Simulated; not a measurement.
# VCrB2: from a guess to a relaxed structure

Where does this trial cell of VCrB2 go when cell and atoms are let free?

Program: an electronic-structure code. Level of theory: DFT PBE, scalar-relativistic, plane waves, PAW. These are calculated values, not measurements.

## 1. The structure to begin with

Symmetry: I4/mmm, No. 139, tetragonal system. Conventional cell: a = 4.187 Å, b = 4.187 Å, c = 4.926 Å, α = 90.00°, β = 90.00°, γ = 90.00°. V (site symmetry 4/mmm) is surrounded by 8 B at 2.43 Å and 2 Cr at 2.46 Å. Cr (site symmetry 4/mmm) has 8 B at 2.43 Å and 2 V at 2.46 Å as nearest neighbours. B (site symmetry -4m2) is surrounded by 4 V at 2.43 Å and 4 Cr at 2.43 Å and 2 B at 2.46 Å.

Coordinates:

```
CELL_PARAMETERS angstrom
-2.09356 2.09356 2.46319
2.09356 -2.09356 2.46319
2.09356 2.09356 -2.46319
ATOMIC_POSITIONS crystal
V 0.50000 0.50000 0.00000
Cr 0.00000 0.00000 0.00000
B 0.75000 0.25000 0.50000
B 0.25000 0.75000 0.50000
```

Recipe of the guess: random cell by space group and Wyckoff sites (I4/mmm, No. 139). The dimensions are guesses.

## 2. A first look at the guess

Input file input.yaml:

```yaml
crystal:
  lattice:
    - [-2.09355522, 2.09355522, 2.46318815]
    - [2.09355522, -2.09355522, 2.46318815]
    - [2.09355522, 2.09355522, -2.46318815]
  atoms:
    - { symbol: V, position: [0.5, 0.5, 0.0], spin: 2.0 }
    - { symbol: Cr, position: [0.0, 0.0, 0.0], spin: 3.0 }
    - { symbol: B, position: [0.75, 0.25, 0.5] }
    - { symbol: B, position: [0.25, 0.75, 0.5] }
basis:
  ecutwfc: 420
kpoints:
  mp_grid: { grid: [6, 6, 6] }
hamiltonian:
  xc: pbe
scf:
  occupations: { method: gaussian, width: 0.1 }
  lower_state_search: "off"
output:
  forces: true
  stress: true
  eigenvalues: true
  populations: true
magnetization:
  spin_polarized: true
```

The run is started by

```bash
$ dft run input.yaml --threads 1 --pin off --max-ram 2560MiB --backend cpu --events-out ev --progress --plain --runs-dir out
```

Standard output (excerpt; [...] marks lines left out):

```text
[...]
SCF converged after 23 iterations
Magnetization: 0.4362 μB (16.7181 up, 16.2819 down)
Absolute magnetization: 2.5976 μB (∫|ρ↑−ρ↓|, with the PAW one-centre terms)
Spin contamination: 0.5811 ħ² per cell (⟨S²⟩ above its minimum at these occupations)
Per-site moments (μB) at R_I (Å): [(-0.8306011619199013, 1.0019418174512726), (1.3338079037053467, 1.0019418174512726), (-0.0327632278309717, 1.0019418174512726), (-0.032763227830971735, 1.0019418174512726)]
Free energy (F): -6601.055018 eV
[...]
E sigma→0 (E₀):  -6601.049788 eV
Entropy (-TS):   -0.010459 eV (-2.615 meV/atom)
Fermi energy:    13.781815 eV
[...]
--- Forces (eV/Å), atoms counted from 1 ---
  atom   1  V     -0.00000000     0.00000000     0.00000000
  atom   2  Cr    -0.00000000     0.00000000    -0.00000000
  atom   3  B      0.00000000     0.00000000     0.00000000
  atom   4  B      0.00000000    -0.00000000     0.00000000
[...]
--- Stress (GPa, compression-positive) ---
      -30.308057       0.000000       0.000000
        0.000000     -30.308057      -0.000000
        0.000000      -0.000000     -29.334729
  P = ⅓ Tr σ = -29.9836 GPa (-299.836 kbar)
--- Band table (eV; the first three rows and the last of 60) ---
  k-point 0 ↑: bands = ["-58.5034", "-50.0403", "-29.8745", "-29.8745", "-29.8351", "-23.9114", "-23.9114", "-23.8352", "2.7088", "9.2482", "9.2482", "9.2870", "11.3255", "11.4003", "12.6760", "14.3829", "15.3547", "15.3547", "15.4574", "15.4574", "15.6247", "16.5664", "18.5260"]
[...]
--- Löwdin populations: 4 sites ---
  site symbol       q [e]    m [muB]
     0      V     12.2006    -1.0091
     1     Cr     13.4839     1.5114
     2      B      3.6048    -0.0341
     3      B      3.6048    -0.0341
  spilling = 0.003210 (of n_electrons = 33.000000)
```

It took 9.2 s on 1 thread of Intel Xeon at 2.70GHz, shared host; peak memory 0.39 GiB.

By site:

| atom | moment in the atom's sphere (μB) | Löwdin electrons |
| --- | --- | --- |
| V1 | -0.83 | 12.20 |
| Cr2 | 1.33 | 13.48 |
| B3 | -0.03 | 3.60 |
| B4 | -0.03 | 3.60 |

The probe gives pressure -30.0 GPa, largest force 0.00 eV/Å, gap on this mesh none (metal). A guess like this is first relaxed loosely on the coarse mesh.

## 3. A loose first relaxation

Changes to input.yaml since step 2:

```diff
@@ -26 +26,6 @@
   spin_polarized: true
+relax:
+  adjacent_minimum: "off"
+  f_tol: 0.04
+  max_steps: 70
+  cell: { stress_tol: 0.4 }
```

The run is started by

```bash
$ dft run input.yaml --threads 1 --pin off --max-ram 2560MiB --backend cpu --events-out ev --progress --plain --runs-dir out
```

Standard output:

```text
Warning: RAYON_NUM_THREADS=1 ignored (pool sized by the plan → 1); use --threads N
Engine: dft, x86_64-unknown-linux-gnu
Pseudopotentials: kind: paw
Pseudopotential: V, paw, valence charge 13, recommended cutoff 420 eV (normal), V.paw
Pseudopotential: Cr, paw, valence charge 14, recommended cutoff 420 eV (normal), Cr.paw
Pseudopotential: B, paw, valence charge 3, recommended cutoff 420 eV (normal), B.paw
Functional definition: PBE
  parameter kappa = 0.804
  parameter beta = 0.06672455060314922
  exchange = pbe_x(kappa = kappa, mu = beta*pi^2/3)
  correlation = pbe_c(beta = beta)
Crystal: 4 atoms, lattice volume = 43.184 Å³
Basis set: ecut = 420 eV, 853 PW (Γ), exchange–correlation on 54×54×54 points (8 copies of the dense FFT grid, shifted against one another)
Bands: 23, of which v1, the nominal top of the filled ones, is band 17 counted from 1 (16 counted from 0)
Symmetry: 16 space group operations
Space group: I4/mmm (ITA 139), of the structure as read, at distance tolerance 3.5e-5 Å
Magnetic group: BNS 139.531 (UNI 1191), of the structure as read, at distance tolerance 3.5e-5 Å
k-points: 30 of 216
Non-local potential: V, projectors of the file, l = 0: 3, l = 1: 2, l = 2: 3, l = 3: 1
Non-local potential: Cr, projectors of the file, l = 0: 3, l = 1: 2, l = 2: 3, l = 3: 1
Non-local potential: B, projectors of the file, l = 0: 2, l = 1: 2, l = 2: 1
PAW form: soft (Blöchl's): semilocal exchange-correlation on the pseudo side does not see the compensation charge
PAW one-centre angular grid: V, 590 points (default); XC on 64 Gauss nodes
PAW one-centre angular grid: Cr, 590 points (default); XC on 64 Gauss nodes
PAW one-centre angular grid: B, 110 points (default); XC on 64 Gauss nodes
Initial density: superposition of atomic densities (chi_scale 0.1, normalization cell)
Starting moments: Σ|m| = 5 μB on 2 of 4 sites
Initial wavefunctions: pseudopotential atomic-orbital guess
Functional: x = pbe(κ = 0.804, μ = 0.2195149727645171), c = pbe(β = 0.06672455060314922)
SCF iter   1: F=—  HF=-6606.004398 eV  |F-HF|=—  |Δ(HF+E_count)|=         —  Δρ=2.90e-1 (↑2.90e-1 ↓9.24e-2)  dr2=6.33e1  dr2_m=7.84e0  M=1.667 μB ∫|m|=1.885 μB  β_m=0.30  ethr=3.10e-3  ⟨swp⟩=4.0  Hψ=4887  notcnv=0
preconditioner: auto → Kerker (q_TF=auto, 2.609 Å⁻¹)  [metal: Δε(μ)=0.009 eV  Ē_g=6.493 eV  σ=0.100 eV  W_gap=0.05  n_scr=14 (ndim 8)  ℏωp=23.3 eV  f_vac=0.000  D(μ)=2.60/eV (n_scr^D=18)]
spin=Collinear: Kerker preconditioning applied to the charge; magnetization (m = ρ↑ − ρ↓) channel mixes plain (no charge-response kernel on spin).
SCF iter   2: F=—  HF=-6603.135271 eV  |F-HF|=—  |Δ(HF+E_count)|=    2.87e0  Δρ=1.72e-1 (↑1.72e-1 ↓1.47e-1)  dr2=3.98e1  dr2_m=2.59e0  M=1.539 μB ∫|m|=1.852 μB  β_m=0.30  ethr=3.10e-3  ⟨swp⟩=3.9  Hψ=3844  notcnv=0  defer=80
SCF iter   3: F=—  HF=-6601.010007 eV  |F-HF|=—  |Δ(HF+E_count)|=    2.13e0  Δρ=8.25e-2 (↑8.25e-2 ↓4.46e-2)  dr2=4.82e0  dr2_m=9.72e-1  M=1.902 μB ∫|m|=2.188 μB  β_m=0.30  ethr=3.10e-3  ⟨swp⟩=2.9  Hψ=3205  notcnv=0  defer=81
SCF iter   4: F=—  HF=-6600.765981 eV  |F-HF|=—  |Δ(HF+E_count)|=   2.44e-1  Δρ=4.37e-2 (↑4.16e-2 ↓4.37e-2)  dr2=8.75e-1  dr2_m=5.01e-1  M=1.808 μB ∫|m|=2.090 μB  β_m=0.30  ethr=3.10e-3  ⟨swp⟩=2.5  Hψ=2336  notcnv=0  defer=73
SCF iter   5: F=—  HF=-6600.959979 eV  |F-HF|=—  |Δ(HF+E_count)|=   1.94e-1  Δρ=5.48e-2 (↑5.48e-2 ↓4.28e-2)  dr2=3.45e0  dr2_m=3.78e-1  M=1.681 μB ∫|m|=1.956 μB  β_m=0.30  ethr=2.65e-3  ⟨swp⟩=2.7  Hψ=2546  notcnv=0  defer=72
SCF iter   6: F=—  HF=-6600.863703 eV  |F-HF|=—  |Δ(HF+E_count)|=   9.63e-2  Δρ=3.51e-2 (↑3.51e-2 ↓1.93e-2)  dr2=1.60e-1  dr2_m=2.86e-1  M=1.490 μB ∫|m|=1.793 μB  β_m=0.30  ethr=2.65e-3  ⟨swp⟩=2.3  Hψ=1932  notcnv=0  defer=72
SCF iter   7: F=—  HF=-6600.881521 eV  |F-HF|=—  |Δ(HF+E_count)|=   1.78e-2  Δρ=2.54e-2 (↑2.54e-2 ↓2.09e-2)  dr2=1.08e-1  dr2_m=1.97e-1  M=1.383 μB ∫|m|=1.689 μB  β_m=0.30  ethr=4.85e-4  ⟨swp⟩=2.0  Hψ=1984  notcnv=0  defer=69
SCF iter   8: F=—  HF=-6600.903662 eV  |F-HF|=—  |Δ(HF+E_count)|=   2.21e-2  Δρ=2.16e-2 (↑2.16e-2 ↓1.78e-2)  dr2=1.43e-2  dr2_m=1.52e-1  M=1.275 μB ∫|m|=1.577 μB  β_m=0.30  ethr=3.28e-4  ⟨swp⟩=1.6  Hψ=1539  notcnv=0  defer=68
SCF iter   9: F=—  HF=-6600.925340 eV  |F-HF|=—  |Δ(HF+E_count)|=   2.17e-2  Δρ=1.91e-2 (↑1.59e-2 ↓1.91e-2)  dr2=1.64e-2  dr2_m=1.19e-1  M=1.166 μB ∫|m|=1.491 μB  β_m=0.30  ethr=4.34e-5  ⟨swp⟩=2.0  Hψ=2519  notcnv=0  defer=69
Mixer restart at iter 9: flushing history
spin-set hold released at iteration 9 (site moments contracting): the magnetisation degrees of freedom join the quasi-Newton model from the next iteration; the mixer history was flushed
SCF iter  10: F=—  HF=-6600.943219 eV  |F-HF|=—  |Δ(HF+E_count)|=   1.79e-2  Δρ=1.77e-2 (↑1.77e-2 ↓1.57e-2)  dr2=1.84e-2  dr2_m=1.07e-1  M=1.042 μB ∫|m|=1.442 μB  β_m=0.65  ethr=4.34e-5  ⟨swp⟩=1.8  Hψ=1784  notcnv=0  defer=67
SCF iter  11: F=—  HF=-6600.988015 eV  |F-HF|=—  |Δ(HF+E_count)|=   4.48e-2  Δρ=2.05e-2 (↑1.70e-2 ↓2.05e-2)  dr2=3.14e-1  dr2_m=8.60e-2  M=0.822 μB ∫|m|=1.495 μB  β_m=0.30  ethr=4.34e-5  ⟨swp⟩=2.5  Hψ=2661  notcnv=0  defer=68  recentre
SCF iter  12: F=—  HF=-6601.003184 eV  |F-HF|=—  |Δ(HF+E_count)|=   1.52e-2  Δρ=1.67e-2 (↑1.20e-2 ↓1.67e-2)  dr2=1.01e-1  dr2_m=6.41e-2  M=0.713 μB ∫|m|=1.581 μB  β_m=0.28  ethr=4.34e-5  ⟨swp⟩=2.0  Hψ=2684  notcnv=0  defer=74
SCF iter  13: F=—  HF=-6601.038487 eV  |F-HF|=—  |Δ(HF+E_count)|=   3.53e-2  Δρ=6.86e-3 (↑6.86e-3 ↓5.03e-3)  dr2=7.29e-3  dr2_m=1.29e-2  M=0.385 μB ∫|m|=1.889 μB  β_m=0.66  ethr=4.34e-5  ⟨swp⟩=2.0  Hψ=2482  notcnv=0  defer=78
SCF iter  14: F=—  HF=-6601.038458 eV  |F-HF|=—  |Δ(HF+E_count)|=   2.96e-5  Δρ=5.65e-3 (↑5.65e-3 ↓4.43e-3)  dr2=1.37e-3  dr2_m=9.89e-3  M=0.456 μB ∫|m|=1.896 μB  β_m=0.66  ethr=2.21e-5  ⟨swp⟩=1.6  Hψ=1756  notcnv=0  defer=75
SCF iter  15: F=—  HF=-6601.047510 eV  |F-HF|=—  |Δ(HF+E_count)|=   9.05e-3  Δρ=7.04e-3 (↑6.35e-3 ↓7.04e-3)  dr2=1.46e-2  dr2_m=1.49e-2  M=0.357 μB ∫|m|=2.492 μB  β_m=0.91  ethr=4.16e-6  ⟨swp⟩=3.1  Hψ=2892  notcnv=0  defer=75  recentre
SCF iter  16: F=—  HF=-6601.052072 eV  |F-HF|=—  |Δ(HF+E_count)|=   4.56e-3  Δρ=3.40e-3 (↑1.68e-3 ↓3.40e-3)  dr2=3.24e-3  dr2_m=2.04e-3  M=0.429 μB ∫|m|=2.285 μB  β_m=0.84  ethr=4.16e-6  ⟨swp⟩=2.2  Hψ=2446  notcnv=0  defer=75
SCF iter  17: F=—  HF=-6601.054390 eV  |F-HF|=—  |Δ(HF+E_count)|=   2.32e-3  Δρ=2.19e-3 (↑1.98e-3 ↓2.19e-3)  dr2=1.88e-3  dr2_m=1.38e-3  M=0.413 μB ∫|m|=2.567 μB  β_m=0.87  ethr=4.16e-6  ⟨swp⟩=2.3  Hψ=2178  notcnv=0  defer=77
SCF iter  18: F=—  HF=-6601.054958 eV  |F-HF|=—  |Δ(HF+E_count)|=   5.67e-4  Δρ=5.52e-4 (↑4.58e-4 ↓5.52e-4)  dr2=6.11e-5  dr2_m=8.77e-5  M=0.432 μB ∫|m|=2.584 μB  β_m=0.93  ethr=4.16e-6  ⟨swp⟩=1.9  Hψ=1675  notcnv=0  defer=77
SCF iter  19: F=—  HF=-6601.055011 eV  |F-HF|=—  |Δ(HF+E_count)|=   5.38e-5  Δρ=2.55e-4 (↑1.47e-4 ↓2.55e-4)  dr2=5.16e-5  dr2_m=8.16e-6  M=0.438 μB ∫|m|=2.586 μB  β_m=0.92  ethr=1.85e-7  ⟨swp⟩=2.0  Hψ=1867  notcnv=0  defer=80
SCF iter  20: F=—  HF=-6601.055017 eV  |F-HF|=—  |Δ(HF+E_count)|=   5.40e-6  Δρ=9.42e-5 (↑7.91e-5 ↓9.42e-5)  dr2=5.55e-6  dr2_m=2.02e-6  M=0.436 μB ∫|m|=2.600 μB  β_m=0.91  ethr=1.56e-7  ⟨swp⟩=2.1  Hψ=1710  notcnv=0  defer=80
SCF iter  21: F=—  HF=-6601.055018 eV  |F-HF|=—  |Δ(HF+E_count)|=   9.32e-7  Δρ=2.56e-5 (↑2.56e-5 ↓1.47e-5)  dr2=2.18e-7  dr2_m=1.23e-7  M=0.436 μB ∫|m|=2.599 μB  β_m=0.96  ethr=1.68e-8  ⟨swp⟩=2.0  Hψ=1593  notcnv=0  defer=80
iter 22 did not close the SCF: its close was put off for a magnetic moment that had not settled (scf_convergence_deferred on its scf_iter line)
SCF iter  22: F=-6601.055018 eV  HF=-6601.055018 eV  |F-HF|=9.86e-9  |Δ(HF+E_count)|=   1.05e-7  Δρ=7.54e-6 (↑5.22e-6 ↓7.54e-6)  dr2=1.63e-8  dr2_m=1.26e-8  M=0.436 μB ∫|m|=2.598 μB  β_m=0.89  ethr=3.03e-10  ⟨swp⟩=8.0  Hψ=5287  notcnv=0
iter 23 did not close the SCF: its close was put off until two iterations running show no level that it waits for move by more than its bar (scf_convergence_deferred on its scf_iter line)
SCF iter  23: F=-6601.055018 eV  HF=-6601.055018 eV  |F-HF|=4.91e-9  |Δ(HF+E_count)|=   9.23e-9  Δρ=1.83e-6 (↑1.83e-6 ↓1.53e-6)  dr2=5.58e-9  dr2_m=2.02e-10  M=0.436 μB ∫|m|=2.597 μB  β_m=0.95  ethr=4.93e-11  ⟨swp⟩=1.3  Hψ=3531  notcnv=0
SCF iter  24: F=-6601.055018 eV  HF=-6601.055018 eV  |F-HF|=2.96e-10  |Δ(HF+E_count)|=  1.20e-10  Δρ=5.84e-7 (↑2.49e-7 ↓5.84e-7)  dr2=3.38e-10  dr2_m=2.24e-11  M=0.436 μB ∫|m|=2.598 μB  ethr=1.69e-11  ⟨swp⟩=1.0  Hψ=3095  notcnv=0
WARN: the starting moments were not kept: 1 of 2 ended reversed and 1 kept their direction, counting a site from 0.1 of the cell's largest site moment. The largest reversed, site 0 (counted from 0, in the order of the report's site_moments_mub), started with +2.0 μB and closes at -8.3e-1 μB in its sphere. The net magnetisation is 4.3e-1 μB in size, at most 0.1 of the 5 μB that the starting moments add up to as vectors. The SCF closed on another magnetic arrangement than the starting moments describe; that does not show which of the two is lower. To try another start: change the starting moments (crystal.atoms[].spin, magnetization.per_species, magnetization.initial_magnetization, or on a non-collinear deck that types none of these the spinor_matrix: blocks that start its atoms; where the total moment is fixed, keep their sum and leave initial_magnetization as it is; typed ones take the place of any that the run laid by itself, positive ones on a crystal's lanthanoids without a Hubbard term where scf.initial_density.shell_occupations: [] is typed); see also scf.mixing.spin_hold.
SCF 1 converged in 24 iterations: F = -6601.055018 eV  dr2 = 3.38e-10
relax step   1: F+E_penalty+E_count = -6601.05501782 eV  Δ(F+E_penalty+E_count) = +0.000e0 eV  max|allowed force component| = 2.168e-19 eV/Å  Δτ_max = 0.0000 Å  P = -29.983 GPa  Ω = 43.184 Å³  (24 SCF iters, dr2 threshold 1.00e-7 eV, accepted)
[... 23 lines left out ...]
relax step   2: F+E_penalty+E_count = -6601.81986276 eV  Δ(F+E_penalty+E_count) = -7.648e-1 eV  max|allowed force component| = 1.735e-18 eV/Å  Δτ_max = 0.0000 Å  P = -13.002 GPa  Ω = 37.858 Å³  energy of the carried Pulay correction = +4.980e-3 eV  (13 SCF iters, dr2 threshold 4.00e-7 eV, accepted)
[... 24 lines left out ...]
relax step   3: F+E_penalty+E_count = -6601.88789287 eV  Δ(F+E_penalty+E_count) = -6.803e-2 eV  max|allowed force component| = 9.758e-19 eV/Å  Δτ_max = 0.0000 Å  P = +8.497 GPa  Ω = 34.650 Å³  energy of the carried Pulay correction = +8.247e-3 eV  (16 SCF iters, dr2 threshold 4.00e-7 eV, accepted)
[... 25 lines left out ...]
relax step   4: F+E_penalty+E_count = -6601.91520313 eV  Δ(F+E_penalty+E_count) = -2.731e-2 eV  max|allowed force component| = 6.505e-19 eV/Å  Δτ_max = 0.0000 Å  P = -0.719 GPa  Ω = 35.854 Å³  energy of the carried Pulay correction = +6.974e-3 eV  (17 SCF iters, dr2 threshold 4.00e-7 eV, accepted)
[... 19 lines left out ...]
relax step   5: F+E_penalty+E_count = -6601.91562472 eV  Δ(F+E_penalty+E_count) = -4.216e-4 eV  max|allowed force component| = 6.505e-19 eV/Å  Δτ_max = 0.0000 Å  P = -0.003 GPa  Ω = 35.757 Å³  energy of the carried Pulay correction = +7.069e-3 eV  (11 SCF iters, dr2 threshold 4.00e-7 eV, accepted)
[... 18 lines left out ...]
relax step   6: F+E_penalty+E_count = -6601.91057859 eV  Δ(F+E_penalty+E_count) = +5.046e-3 eV  max|allowed force component| = 1.626e-19 eV/Å  Δτ_max = 0.0000 Å  P = -0.057 GPa  Ω = 35.757 Å³  stress off target by 8.25e-2 GPa  SCF on the basis re-selected at this cell (its energy is not comparable with the rows above)  (10 SCF iters)
basis re-selected at this cell: Δ(F+E_penalty+E_count) = +5.046e-3 eV, ΔP = -0.054 GPa vs the last step (what re-selecting the basis moved, of the pressure what is left beyond the Pulay correction that the steps carried, after the strain that the cell walked since its last selection, with what the two solves' SCF thresholds leave and, on support functions, any second-order correction that the steps lacked; it is no measure of the basis error at this ecutwfc). The dense FFT grid was sized anew with the basis: this SCF ran on 25×25×25 points, the steps before it on 27×27×27, so part of this shift can come from that change (see relax.cell in the input reference). This SCF's stress stands 8.25e-2 GPa from its target on what of the cell is left free (relax.cell.stress_tol is 4.00e-1 GPa) and its largest allowed force component is 1.63e-19 eV/Å (relax.f_tol is 4.00e-2 eV/Å): within both
SCF converged after 10 iterations
Magnetization: 0.3595 μB (16.6798 up, 16.3202 down)
Absolute magnetization: 0.6910 μB (∫|ρ↑−ρ↓|, with the PAW one-centre terms)
Spin contamination: 0.0474 ħ² per cell (⟨S²⟩ above its minimum at these occupations)
Per-site moments (μB) at R_I (Å): [(-0.12689294589310213, 0.9402947752150589), (0.4406991307479629, 0.9402947752150591), (-0.0021384527700500917, 0.9402947752150589), (-0.0021384527700500896, 0.9402947752150589)]
Free energy (F): -6601.910579 eV
Harris-Foulkes:  -6601.910579 eV  (|F-HF|=4.46e-10)
Internal energy: -6601.897845 eV  (E = F + TS)
E sigma→0 (E₀):  -6601.904212 eV
Entropy (-TS):   -0.012734 eV (-3.183 meV/atom)
Fermi energy:    17.248045 eV
--- Per-component energies (eV) ---
  E_band       = -259.158999
  E_kinetic    = 780.322864
  E_local      = -2387.219610  (includes V_loc(G=0)·N_el)
  E_nonlocal   = 56.570193
  E_hartree    = 1079.564471
  E_xc         = -336.091833
  E_vxc        = -422.329847  (∫ρ·V_xc dr)
  E_paw        = -2466.643463  (= ΣΔE_a)
  E_vpaw       = -445.632409  (= ΣTr[D̂ρ^β])
  E_aug_tail   = 0.000678  (compensation charges beyond the density's cutoff)
  E_ewald      = -3328.401145
  E_smearing   = -0.012734  (= −TS)
  E_closure    = 0.000000  (closes the sum)
  Σ components = -6601.910579   (vs F -6601.910579, Δ=0.00e0)
--- Forces (eV/Å), atoms counted from 1 ---
  atom   1  V      0.00000000     0.00000000    -0.00000000
  atom   2  Cr    -0.00000000     0.00000000     0.00000000
  atom   3  B      0.00000000     0.00000000     0.00000000
  atom   4  B      0.00000000    -0.00000000     0.00000000
  max |Σ_I F_I| component: 2.17e-19 eV/Å
--- Stress (GPa, compression-positive) ---
       -0.044802       0.000000       0.000000
        0.000000      -0.044802       0.000000
       -0.000000       0.000000      -0.082530
  P = ⅓ Tr σ = -0.0574 GPa (-0.574 kbar)
--- Band table (eV; the first three rows and the last of 60) ---
  k-point 0 ↑: bands = ["-54.5301", "-46.8899", "-25.9769", "-25.9316", "-25.9316", "-20.7908", "-20.7908", "-20.7119", "4.9288", "11.5223", "11.5223", "11.6042", "14.2088", "14.2212", "16.7856", "18.0897", "19.1487", "19.1487", "19.3038", "19.3038", "19.5315", "20.6951", "23.0330"]
  k-point 1 ↑: bands = ["-54.5295", "-46.8893", "-25.9814", "-25.9374", "-25.9326", "-20.8032", "-20.7924", "-20.7149", "5.4595", "11.0455", "11.9529", "12.0266", "13.6949", "14.3391", "16.5682", "17.8272", "18.1212", "18.8533", "18.9761", "19.3424", "20.3229", "20.6885", "21.1823"]
  k-point 2 ↑: bands = ["-54.5283", "-46.8881", "-25.9903", "-25.9537", "-25.9346", "-20.8192", "-20.7953", "-20.7207", "6.9210", "10.3489", "11.8102", "12.8329", "13.4533", "14.5979", "15.2864", "16.3777", "18.0033", "18.4855", "18.8382", "19.0682", "19.2932", "20.1866", "20.2194"]
  k-point 29 ↓: bands = ["-54.0340", "-47.0277", "-25.5811", "-25.4523", "-25.4523", "-20.9415", "-20.9415", "-20.8772", "8.6775", "10.2929", "10.9719", "13.3250", "13.3250", "14.6365", "15.1721", "15.1721", "16.0821", "18.7519", "18.8164", "18.8164", "19.4910", "21.8849", "22.3059"]
--- Relaxed structure (5 steps of the walk, 5 accepted, 1 SCFs on fresh bases) ---
  F+E_penalty+E_count = -6601.91057859 eV   max|allowed force component| = 1.626e-19 eV/Å   (the final SCF, on the basis selected at the relaxed cell)
  cell:  # Å, volume = 35.7574 Å³
    - [-1.9606996414030422, 1.9606996414030422, 2.3253287913834986]
    - [1.9606996414030422, -1.9606996414030422, 2.3253287913834986]
    - [1.9606996414030422, 1.9606996414030422, -2.3253287913834986]
  atoms:
    - { symbol: V, position: [0.49999999999999994, 0.49999999999999994, -2.0844449506934894e-35] }
    - { symbol: Cr, position: [-2.9945811005299433e-34, -2.4250133823810385e-34, 8.354857695244188e-35] }
    - { symbol: B, position: [0.75, 0.24999999999999997, 0.5] }
    - { symbol: B, position: [0.24999999999999997, 0.75, 0.5] }
--- Löwdin populations: 4 sites ---
  site symbol       q [e]    m [muB]
     0      V     12.2573    -0.1555
     1     Cr     13.5491     0.5118
     2      B      3.5482     0.0003
     3      B      3.5482     0.0003
  spilling = 0.002948 (of n_electrons = 33.000000)
```

Run time: 42 s. Hardware: 1 thread of Intel Xeon at 2.70GHz, shared host; peak memory 0.42 GiB.

The steps of the relaxation:

```
step  E - E(step 1) (eV/cell)  largest force component (eV/Å)  pressure (GPa)  volume (Å³)
   1                   0.0000                          0.0000          -29.98        43.18
   2                  -0.7648                          0.0000          -13.00        37.86
   3                  -0.8329                          0.0000            8.50        34.65
   4                  -0.8602                          0.0000           -0.72        35.85
   5                  -0.8606                          0.0000            0.00        35.76
   6                  -0.8556                          0.0000           -0.06        35.76
```

Step 1 is the start. Step 6 repeats the geometry before it on a plane-wave basis chosen anew for that cell, so its energy need not be comparable with the rows above.

Lengths and angles in the start's conventional setting:

|  | before | after | change |
| --- | --- | --- | --- |
| a (Å) | 4.187 | 3.921 | -6.3 % |
| b (Å) | 4.187 | 3.921 | -6.3 % |
| c (Å) | 4.926 | 4.651 | -5.6 % |
| volume (Å³/atom) | 10.80 | 8.94 | -17.2 % |
| shortest distance (Å) | 2.429 | 2.280 | -6.2 % |
| space group (0.01 Å) | I4/mmm | I4/mmm | same |

Forces and stress were held to the start's 16 operations: a distortion of lower symmetry was not tested.

Site by site:

| atom | moment in the atom's sphere (μB) | Löwdin electrons |
| --- | --- | --- |
| V1 | -0.13 | 12.26 |
| Cr2 | 0.44 | 13.55 |
| B3 | 0.00 | 3.55 |
| B4 | 0.00 | 3.55 |

(Continued in part 2 of 2.)
